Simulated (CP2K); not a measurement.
**Ge2NH7 ((H3Ge)2NH) at MNDO**

What is the vertical ionisation energy of Ge2NH7 ((H3Ge)2NH) at MNDO? 

Program for the calculation: CP2K 2026.2.

3 further runs of the same task are left out: 2 that didn't finish, 1 set aside as unsound or not needed.

## Step 1: The molecule

Ge2NH7 has 10 atoms, charge 0, and is taken as a singlet. Geometry: a GFN2-xTB relaxation, a rough one for these elements and not checked as a minimum.

Bond lengths: Ge1–N5 1.819 Å, N5–Ge6 1.820 Å, Ge1–H2 1.497 Å, Ge1–H3 1.492 Å, Ge1–H4 1.505 Å, Ge6–H7 1.498 Å, Ge6–H8 1.492 Å, Ge6–H9 1.505 Å, N5–H10 1.010 Å. Some angles: Ge1–N5–Ge6 124.2°, Ge1–N5–H10 114.0°, Ge6–N5–H10 114.1°, H2–Ge1–N5 106.5°, H3–Ge1–N5 106.7°, H4–Ge1–N5 113.4°, N5–Ge6–H7 106.5°, N5–Ge6–H8 106.6°, N5–Ge6–H9 113.5°, H2–Ge1–H3 111.8°.

## Step 2: Energy and forces at MNDO

The input, run.inp:

```
&FORCE_EVAL
  METHOD Quickstep
  &DFT
    CHARGE 0
    MULTIPLICITY 1
    &QS
      METHOD MNDO
      EPS_DEFAULT 1.0E-10
      &SE
        &COULOMB
          CUTOFF [angstrom] 50
          RC_RANGE [angstrom] 0
        &END COULOMB
        &EXCHANGE
          CUTOFF [angstrom] 50
          RC_RANGE [angstrom] 0
        &END EXCHANGE
      &END SE
    &END QS
    &POISSON
      PERIODIC NONE
      POISSON_SOLVER ANALYTIC
    &END POISSON
    &SCF
      SCF_GUESS ATOMIC
      EPS_SCF 1.0E-06
      MAX_SCF 150
      &DIAGONALIZATION
        ALGORITHM STANDARD
      &END DIAGONALIZATION
      &MIXING
        METHOD DIRECT_P_MIXING
        ALPHA 0.4
      &END MIXING
    &END SCF
    &PRINT
      &MOMENTS
        PERIODIC F
        REFERENCE COM
        MAX_MOMENT 1
      &END MOMENTS
      &MO ON
        ENERGIES T
        OCCUPATION_NUMBERS T
        NDIGITS 6
        &EACH
          QS_SCF 0
        &END EACH
        ADD_LAST NUMERIC
      &END MO
      &HIRSHFELD OFF
      &END HIRSHFELD
    &END PRINT
  &END DFT
  &SUBSYS
    &CELL
      ABC [angstrom] 18.8 20 20.2
      PERIODIC NONE
    &END CELL
    &COORD
      Ge    -0.347870     1.060840     1.164630
      H      0.568450     1.886940     2.011850
      H     -1.163450     1.906310     0.244660
      H     -1.269770     0.266930     2.050670
      N      0.716170     0.023510     0.115090
      Ge     0.108180    -1.000910    -1.260710
      H      1.319030    -1.579980    -1.926550
      H     -0.640130    -0.087590    -2.173280
      H     -0.806090    -2.113220    -0.822290
      H      1.515470    -0.362830     0.595920
    &END COORD
    &TOPOLOGY
      &CENTER_COORDINATES
      &END CENTER_COORDINATES
    &END TOPOLOGY
  &END SUBSYS
  &PRINT
    &FORCES ON
    &END FORCES
  &END PRINT
&END FORCE_EVAL

&GLOBAL
  PROJECT run
  RUN_TYPE ENERGY_FORCE
  PRINT_LEVEL MEDIUM
&END GLOBAL
```

Run with:

```
$ OMP_NUM_THREADS=1 cp2k.psmp -i run.inp -o run.out
```

Output:

```text
CP2K| version string:                                       CP2K version 2026.2
[...]
 GLOBAL| Method name                                                        CP2K
[...]
 GLOBAL| Run type                                                   ENERGY_FORCE
[...]
                             - Atoms:                                         10
[...]
                             - Spherical basis functions:                     19
[...]
 Number of electrons:                                                         20
[...]
     1 P_Mix/Diag. 0.40E+00    0.0     0.67954633       -12.6623929864 -1.27E+01
[...]
    15 DIIS/Diag.  0.25E-06    0.0     0.00000057       -17.1424235188 -1.08E-11
  *** SCF run converged in    15 steps ***
  Core-core repulsion energy [eV]:                            938.27163273514577
  Core Hamiltonian energy [eV]:                              -682.04557769340522
  Two-electron integral energy [eV]:                        -1445.39024328721553
  Electronic energy [eV]:                                   -1404.74069933701298
  Total energy [eV]:                                         -466.46906660186715
  Atomic reference energy [eV]:                               466.88583309517753
  Heat of formation [kcal/mol]:                                 9.61086441518439
[...]
 SE_DIPOLE| Moment [Debye]         -0.00212689       0.68542701      -0.58129612
 SE_DIPOLE| Derivative [a.u.]       0.00000000       0.00000000       0.00000000
 ENERGY| Total FORCE_EVAL ( QS ) energy [hartree]            -17.142423518806368
 FORCES| Atomic forces [hartree/bohr]
 FORCES|   Atom     x               y               z               |f|
 FORCES|      1 -1.12007175E-03  2.13977969E-02  1.14576786E-02   2.42981208E-02
 FORCES|      2 -3.19177676E-03 -9.66677774E-04  3.73387071E-04   3.35578943E-03
 FORCES|      3 -7.68594481E-04 -9.54133780E-04  1.23628166E-03   1.74054620E-03
 FORCES|      4  3.80255964E-03 -9.07825688E-04 -3.94381126E-03   5.55313016E-03
 FORCES|      5  5.20181461E-03 -2.37531858E-02  2.10925586E-02   3.21895750E-02
 FORCES|      6  5.89486163E-03 -7.44038953E-03 -2.25398191E-02   2.44571510E-02
 FORCES|      7 -3.62375247E-03 -7.67320500E-04  4.56790613E-04   3.73216028E-03
 FORCES|      8 -7.23305791E-04 -1.61057832E-03  4.35420048E-04   1.81844011E-03
 FORCES|      9  2.86803801E-03  4.26134593E-03  2.38023483E-03   5.66129217E-03
 FORCES|     10 -8.33977264E-03  1.07409685E-02 -1.09487212E-02   1.74583707E-02
 FORCES| Sum     2.22044605E-16 -3.19189120E-16 -1.80411242E-16
 FORCES| Total atomic force                                       4.28641711E-16
[...]
```

Wall time 0.9 s (1 thread of Intel Xeon 6975P-C (Granite Rapids), shared host); peak memory 0.18 GiB.

## Step 3: The doublet cation

The input, molecule.inp:

```
&global
  project molecule
  run_type ENERGY_FORCE
  print_level MEDIUM
&end global
&force_eval
  method Quickstep
  &dft
    charge 1
    multiplicity 2
    lsd T
    &qs
      method MNDO
      eps_default 1.0E-10
      &se
        &coulomb
          cutoff [angstrom] 50
          rc_range [angstrom] 0
        &end coulomb
        &exchange
          cutoff [angstrom] 50
          rc_range [angstrom] 0
        &end exchange
      &end se
    &end qs
    &poisson
      periodic NONE
      poisson_solver ANALYTIC
    &end poisson
    &scf
      scf_guess ATOMIC
      eps_scf 1.0E-06
      max_scf 30
      &ot ON
        minimizer DIIS
        preconditioner FULL_ALL
      &end ot
      &outer_scf
        eps_scf 1.0E-06
        max_scf 8
      &end outer_scf
    &end scf
    &print
      &moments
        periodic F
        reference COM
        max_moment 1
      &end moments
      &mo_cubes
        nlumo 3
        nhomo -1
        write_cube F
      &end mo_cubes
      &hirshfeld OFF
      &end hirshfeld
    &end print
  &end dft
  &subsys
    &cell
      abc [angstrom] 18.8 20 20.2
      periodic NONE
    &end cell
    &coord
      Ge    -0.347870     1.060840     1.164630
      H      0.568450     1.886940     2.011850
      H     -1.163450     1.906310     0.244660
      H     -1.269770     0.266930     2.050670
      N      0.716170     0.023510     0.115090
      Ge     0.108180    -1.000910    -1.260710
      H      1.319030    -1.579980    -1.926550
      H     -0.640130    -0.087590    -2.173280
      H     -0.806090    -2.113220    -0.822290
      H      1.515470    -0.362830     0.595920
    &end coord
    &topology
      &center_coordinates
      &end center_coordinates
    &end topology
  &end subsys
  &print
    &forces ON
    &end forces
  &end print
&end force_eval
```

Run with:

```
$ OMP_NUM_THREADS=1 cp2k.psmp -i molecule.inp > molecule.out 2>&1
```

Output:

```text
CP2K| version string:                                       CP2K version 2026.2
[...]
 GLOBAL| Method name                                                        CP2K
[...]
 GLOBAL| Run type                                                   ENERGY_FORCE
[...]
                             - Atoms:                                         10
[...]
                             - Spherical basis functions:                     19
[...]
 Number of electrons:                                                         10
[...]
     1 OT DIIS     0.15E+00    0.0     0.17558941       -13.2322215641 -1.32E+01
[...]
    14 OT DIIS     0.15E+00    0.0     0.00000096       -16.8074348834 -1.03E-10
  *** SCF run converged in    14 steps ***
  Core-core repulsion energy [eV]:                            938.27163273514577
  Core Hamiltonian energy [eV]:                              -650.64472250822701
  Two-electron integral energy [eV]:                        -1489.96094496712522
  Electronic energy [eV]:                                   -1395.62519499178961
  Total energy [eV]:                                         -457.35356225664390
  Atomic reference energy [eV]:                               466.88583309517753
  Heat of formation [kcal/mol]:                               219.81940503487198
[...]
 SE_DIPOLE| Moment [Debye]         -1.87869129       0.84347977      -1.09353297
 SE_DIPOLE| Derivative [a.u.]       0.00000000       0.00000000       0.00000000
 *** WARNING in qs_scf_post_se.F:140 :: Printing of MO cube files not ***
 *** implemented for Semi-Empirical method.                           ***
 ENERGY| Total FORCE_EVAL ( QS ) energy [hartree]            -16.807434883566479
 FORCES| Atomic forces [hartree/bohr]
 FORCES|   Atom     x               y               z               |f|
 FORCES|      1 -4.04904316E-02  6.86243618E-02  5.07158315E-02   9.44503767E-02
 FORCES|      2 -5.89488020E-05 -5.43476081E-03 -4.85844817E-03   7.29003557E-03
 FORCES|      3  4.29175602E-03 -5.44233539E-03 -2.24890470E-03   7.28668351E-03
 FORCES|      4  8.23476546E-03 -6.75726260E-03 -8.38396218E-03   1.35559132E-02
 FORCES|      5  3.10196698E-02 -3.08847679E-02  3.21915306E-02   5.43358394E-02
 FORCES|      6 -1.45851708E-02 -4.44632561E-02 -8.20335336E-02   9.44415638E-02
 FORCES|      7 -2.59455175E-03  4.10357525E-03  6.10336573E-03   7.79885260E-03
 FORCES|      8  2.52545198E-03  1.92469685E-03  6.40166896E-03   7.14588911E-03
 FORCES|      9  4.99980273E-03  8.37369303E-03  9.56524572E-03   1.36605523E-02
 FORCES|     10  6.65765707E-03  9.95605582E-03 -7.45279393E-03   1.41064376E-02
 FORCES| Sum    -2.22044605E-16  6.93889390E-17 -4.85722573E-17
 FORCES| Total atomic force                                       2.37650785E-16
[...]
```

It took 1.3 s on 1 thread of Intel Xeon 6975P-C (Granite Rapids), shared host; peak memory 0.19 GiB.

## Step 4: Outcome

Level: MNDO.

| quantity | value |
| --- | --- |
| singlet Ge2NH7: total energy | -17.14242 Eh |
| singlet Ge2NH7: dipole moment | 0.90 D |
| singlet Ge2NH7: HOMO energy | -9.97 eV |
| singlet Ge2NH7: heat of formation at this unrelaxed shape | 9.6 kcal/mol |
| singlet Ge2NH7: largest force on an atom | 1.655 eV/Å |
| doublet cation: total energy | -16.80743 Eh |
| doublet cation: heat of formation at this unrelaxed shape | 219.8 kcal/mol |
| doublet cation: largest force on an atom | 4.857 eV/Å |
| vertical ionisation energy (to the doublet cation) | 9.116 eV |

In words: Removing an electron at fixed nuclei costs 9.12 eV (880 kJ/mol). The largest force (singlet Ge2NH7) is 1.66 eV/Å: the shape isn't a stationary point for this species at this level.
